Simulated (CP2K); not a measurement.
# IPEA1-xTB run of C3H7B2F (SMILES BB(F)/C=C/C), part 2 of 2

CP2K 2026.2. Earlier steps stand in the parts before.

## 3. The doublet cation

Contents of job.inp:

```
&GLOBAL
 PROJECT_NAME job
 RUN_TYPE ENERGY_FORCE
 PRINT_LEVEL MEDIUM
&END GLOBAL

&FORCE_EVAL
 METHOD Quickstep
 &DFT
  CHARGE 1
  MULTIPLICITY 2
  UKS T
  &QS
   METHOD XTB
   EPS_DEFAULT 1.0E-10
   &XTB
    GFN_TYPE TBLITE
    &TBLITE
     METHOD IPEA1
    &END TBLITE
    CHECK_ATOMIC_CHARGES F
   &END XTB
  &END QS
  # isolated system
  &POISSON
   PERIODIC NONE
   POISSON_SOLVER ANALYTIC
  &END POISSON
  &SCF
   SCF_GUESS ATOMIC
   EPS_SCF 1.0E-06
   MAX_SCF 150
   ADDED_MOS 8
   &DIAGONALIZATION
    ALGORITHM STANDARD
   &END DIAGONALIZATION
   &MIXING
    METHOD DIRECT_P_MIXING
    ALPHA 0.4
   &END MIXING
  &END SCF
  &PRINT
   &MOMENTS
    PERIODIC F
    REFERENCE COM
    MAX_MOMENT 1
   &END MOMENTS
   &MO ON
    ENERGIES T
    OCCUPATION_NUMBERS T
    NDIGITS 6
    &EACH
     QS_SCF 0
    &END EACH
    ADD_LAST NUMERIC
   &END MO
   &HIRSHFELD OFF
   &END HIRSHFELD
  &END PRINT
 &END DFT
 &SUBSYS
  # box in angstrom
  &CELL
   ABC 13.4 17.1 11.8
   PERIODIC NONE
  &END CELL
  &COORD
   UNIT bohr
   B     -0.4833919    -5.4834183    -0.6561129
   B      1.0325464    -2.7601340    -0.2091927
   F      3.6934697    -2.8738955     0.0383614
   C     -0.2371606    -0.1307690    -0.0674632
   C      0.8734314     2.0051884     0.2842148
   C     -0.5160842     4.5124770     0.4495658
   H      0.5465088    -7.3495228    -0.7806459
   H     -2.7219615    -5.3006818    -0.9172731
   H     -2.4118575    -0.1029901    -0.1942638
   H      2.9169812     2.0303217     0.5782562
   H      0.8277000     6.0456118     0.8131492
   H     -1.8545772     4.4606985     2.0686832
   H     -1.6268652     4.8811626    -1.3791221
  &END COORD
  &TOPOLOGY
   &CENTER_COORDINATES
   &END CENTER_COORDINATES
  &END TOPOLOGY
 &END SUBSYS
 # extra output
 &PRINT
  &FORCES ON
  &END FORCES
 &END PRINT
&END FORCE_EVAL
```

Run with:

```console
$ OMP_NUM_THREADS=1 cp2k.psmp -i job.inp -o job.out
```

The log of the run:

```text
CP2K| version string:                                       CP2K version 2026.2
 CP2K| Input file name                                                   job.inp

 GLOBAL| Basis set file name                                           BASIS_SET
 GLOBAL| Potential file name                                           POTENTIAL
 GLOBAL| Coordinate file name                                      __STD_INPUT__
 GLOBAL| Method name                                                        CP2K
 GLOBAL| Project name                                                        job
 GLOBAL| Run type                                                   ENERGY_FORCE
 GLOBAL| FFT library                                                       FFTW3
 GLOBAL| Diagonalization library                                       ScaLAPACK
 GLOBAL| Global print level                                               MEDIUM
 GLOBAL| Total number of message passing processes                             1
 GLOBAL| Number of threads for this process                                    1
 GLOBAL| CPU model name                          Intel(R) Xeon(R) Platinum 8488C

 CELL| Volume [angstrom^3]:                                          2703.852000
 CELL| Vector a [angstrom]:      13.400     0.000     0.000   |a| =    13.400000
 CELL| Vector b [angstrom]:       0.000    17.100     0.000   |b| =    17.100000
 CELL| Vector c [angstrom]:       0.000     0.000    11.800   |c| =    11.800000
 CELL| Angle (b,c), alpha [degree]:                                    90.000000
 CELL| Angle (a,c), beta  [degree]:                                    90.000000
 CELL| Angle (a,b), gamma [degree]:                                    90.000000
 CELL| Numerically orthorhombic:                                             YES
 CELL| Periodicity                                                          NONE

 GENERATE|  Preliminary Number of Bonds generated:                             0
 GENERATE|  Achieved consistency in connectivity generation.

                  #####   #####        #     #   #     #       #
                 #     # #     #      #    ##### #     #   # #####  ####
                 #     # #           #       #   ###   #       #   #    #
                 #     #  #####     #        #   #  #  #   #   #   ######
                 #   # #       #   #         #   #   # #   #   #   #
                 #    #  #     #  #          #   #  #  # # #   #    #   #
                  #### #  #####  #           #   ###   ##  #   #     ###

                                   IPEA1-xTB
                                 Version 0.0

 xTB| Parameter file                                             xTB1_parameters
 xTB| Basis expansion STO-NG                                                   6
 xTB| Basis expansion STO-NG for Hydrogen                                      4
 xTB| Repulsive pair potential accuracy                               0.1000E-09
 xTB| Repulsive enhancement factor                                      0.000000
 xTB| Halogen interaction potential                                            T
 xTB| Halogen interaction potential cutoff radius                         20.000
 xTB| Nonbonded interactions                                                   F
 xTB| vdW potential type:                                              DFTD3(BJ)
 xTB| D3 Dispersion: Parameter                                         dftd3.dat
 xTB| Huckel constants ks kp kd                        1.850     2.250     2.000
 xTB| Huckel constants ksp k2sh                                  2.080     2.850
 xTB| Mataga-Nishimoto exponent                                            2.000
 xTB| Repulsion potential exponent                                         1.500
 xTB| Coordination number scaling kcn(s) kcn(p) kc     0.006    -0.003    -0.005
 xTB| Electronegativity scaling                                           -0.007
 xTB| Halogen potential scaling kxr kx2                          1.300     0.440
 xTB| SCC mixer:                                                       AUTO
 xTB| tblite accuracy:                                                 1.000E+00
 xTB| tblite SCC mixer damping:                                            0.400
 xTB| tblite SCC mixer iterations:                                           250
 xTB| tblite SCC mixer memory:                                               250
 xTB| tblite SCC mixer solver:                                         GVD
 xTB| tblite SCC mixer omega0:                                         1.000E-02
 xTB| tblite SCC mixer min weight:                                     1.000E+00
 xTB| tblite SCC mixer max weight:                                     1.000E+05
 xTB| tblite SCC mixer weight factor:                                  1.000E-02

 ATOMIC KIND INFORMATION

  1. Atomic kind: B                                     Number of atoms:       2

     Orbital Basis Set                                                 B _STO-9G

       Number of orbital shell sets:                                           3
       Number of orbital shells:                                               3
       Number of primitive Cartesian functions:                               21
       Number of Cartesian basis functions:                                    5
       Number of spherical basis functions:                                    5
       Norm type:                                                              3

     AE Potential information for                                          Boron
       Gaussian exponent of the core charge distribution:               2.974420
       Electronic configuration (s p d ...):                       2   1   0   0

[... 124 lines left out ...]
  Step     Update method      Time    Convergence         Total energy    Change
[... 20 lines left out ...]
  *** SCF run converged in    18 steps ***

  Core Hamiltonian energy:                                    -19.58410694363889
  Repulsive potential energy:                                   0.30755777364641
  Electrostatic energy:                                         0.12891865709028
  Self-consistent dispersion energy:                            0.00000000000000
  Non-self consistent dispersion energy:                       -0.00386963946418
  Correction for halogen bonding:                               0.00000000000000
  Electronic entropic energy:                                  -0.00027648719346
  Fermi energy:                                                -0.64604508939157

  Total energy:                                               -19.15336530447644
  Total energy (extrapolated to T->0):                        -19.15322706087971

 MULLIKEN POPULATION ANALYSIS

 # Atom  Element  Kind  Atomic population (alpha,beta)   Net charge  Spin moment
      1   B          1           1.556418     1.356701     0.086881     0.199717
      2   B          1           1.506657     1.324787     0.168556     0.181870
      3   F          2           3.573736     3.482252    -0.055988     0.091484
[... 9 lines of this table left out ...]
     13   H          4           0.444360     0.450219     0.105421    -0.005860
 # Total charge and spin        15.967430    15.032570     1.000000

 TB_DIPOLE| Dipole type                                             non-periodic
 TB_DIPOLE| Ref. Point [Bohr]      13.04978362      16.06476843      10.79943338
 TB_DIPOLE| Moment [a.u.]          -1.19427357       0.93149644       0.01060306
 TB_DIPOLE| Moment [Debye]         -3.03554034       2.36762755       0.02695028
 TB_DIPOLE| Derivative [a.u.]       0.00000000       0.00000000       0.00000000

 MO| ALPHA EIGENVALUES AND OCCUPATION NUMBERS
 MO|
 MO|  Index      Eigenvalue [a.u.]        Eigenvalue [eV]             Occupation
 MO|      1              -1.206405             -32.827955               1.000000
 MO|      2              -1.056779             -28.756432               1.000000
 MO|      3              -0.957732             -26.061215               1.000000
[... 40 lines of this table left out ...]
 MO|     44             117.807647            3205.709107               0.000000
 MO| Sum:                                                              15.967430
 MO| E(Fermi):           -0.646045 a.u.        -17.579781 eV

 MO| BETA EIGENVALUES AND OCCUPATION NUMBERS
 MO|
 MO|  Index      Eigenvalue [a.u.]        Eigenvalue [eV]             Occupation
 MO|      1              -1.200333             -32.662709               1.000000
 MO|      2              -1.050824             -28.594388               1.000000
 MO|      3              -0.952543             -25.920020               1.000000
[... 19 lines of this table left out ...]
 MO|     23              -0.232375              -6.323245               0.000000
 MO| Sum:                                                              15.032570
 MO| E(Fermi):           -0.646045 a.u.        -17.579781 eV

 ENERGY| Total FORCE_EVAL ( QS ) energy [hartree]            -19.153365304476445

 FORCES| Atomic forces [hartree/bohr]
 FORCES|   Atom     x               y               z               |f|
 FORCES|      1 -5.30235105E-02  1.67196963E-02 -4.03852588E-03   5.57436149E-02
 FORCES|      2  9.68867741E-02  1.43374046E-02  1.00922779E-02   9.84604603E-02
 FORCES|      3 -6.91708380E-02  1.07491334E-02 -6.14350971E-03   7.02701317E-02
[... 10 lines of this table left out ...]
 FORCES| Sum     1.38777878E-16  4.97865638E-16 -2.08166817E-17
 FORCES| Total atomic force                                       5.17264755E-16

 MEMORY| Estimated peak process memory [MiB]                                 193

 -------------------------------------------------------------------------------
 ----                             MULTIGRID INFO                            ----
 -------------------------------------------------------------------------------
 total grid count     :          5550              cutoff [a.u.]            1.00

 -------------------------------------------------------------------------------
 -                                                                             -
 -                                T I M I N G                                  -
 -                                                                             -
 -------------------------------------------------------------------------------
 SUBROUTINE                       CALLS  ASD         SELF TIME        TOTAL TIME
                                MAXIMUM       AVERAGE  MAXIMUM  AVERAGE  MAXIMUM
 CP2K                                 1  1.0    0.004    0.004    0.095    0.095
 qs_forces                            1  2.0    0.000    0.000    0.082    0.082
 qs_energies                          1  3.0    0.000    0.000    0.074    0.074
 scf_env_do_scf                       1  4.0    0.000    0.000    0.067    0.067
 scf_env_do_scf_inner_loop           18  5.0    0.002    0.002    0.067    0.067
 qs_scf_new_mos                      18  6.0    0.000    0.000    0.058    0.058
 cp_dbcsr_plus_fm_fm_t               40  7.9    0.000    0.000    0.029    0.029
 calculate_dm_sparse                 38  7.0    0.000    0.000    0.028    0.028
 dbcsr_multiply_generic              40  8.9    0.001    0.001    0.021    0.021
 eigensolver                         37  7.0    0.001    0.001    0.014    0.014
 copy_dbcsr_to_fm                    72  7.4    0.001    0.001    0.014    0.014
 dbcsr_complete_redistribute        151  9.2    0.006    0.006    0.013    0.013
 make_m2s                            80  9.9    0.001    0.001    0.012    0.012
 cp_fm_syevd                         37  8.0    0.000    0.000    0.011    0.011
 qs_diis_b_step                      17  7.0    0.000    0.000    0.009    0.009
 -------------------------------------------------------------------------------

 -------------------------------------------------------------------------------
```

Run time: 1 s. Hardware: 1 thread of Intel Xeon Platinum 8488C (Sapphire Rapids), shared host; peak memory 0.19 GiB.

## 4. Outcome

What follows sums up all 2 parts.

At IPEA1-xTB:

| quantity | value |
| --- | --- |
| singlet C3H7B2F: total energy | -19.71070 Eh |
| singlet C3H7B2F: dipole moment (from atomic charges alone) | 3.52 D |
| singlet C3H7B2F: HOMO energy | -12.83 eV |
| singlet C3H7B2F: LUMO energy | -10.20 eV |
| singlet C3H7B2F: HOMO–LUMO gap | 2.64 eV |
| singlet C3H7B2F: largest force on an atom | 5.919 eV/Å |
| doublet cation: total energy | -19.15337 Eh |
| doublet cation: HOMO energy (highest over α and β) | -17.67 eV |
| doublet cation: LUMO energy (lowest over α and β) | -17.49 eV |
| doublet cation: largest force on an atom | 5.846 eV/Å |
| vertical ionisation energy (to the doublet cation) | 15.166 eV |

In words: The vertical ionisation energy comes to 15.17 eV (350 kcal/mol). The largest force (singlet C3H7B2F) is 5.92 eV/Å: the shape isn't a stationary point for this species at this level. No empirical shift is applied, and without it xTB methods put this difference several eV too high. The dipole (singlet C3H7B2F) comes from point charges on the atoms alone, without atomic dipoles, so it is partial.
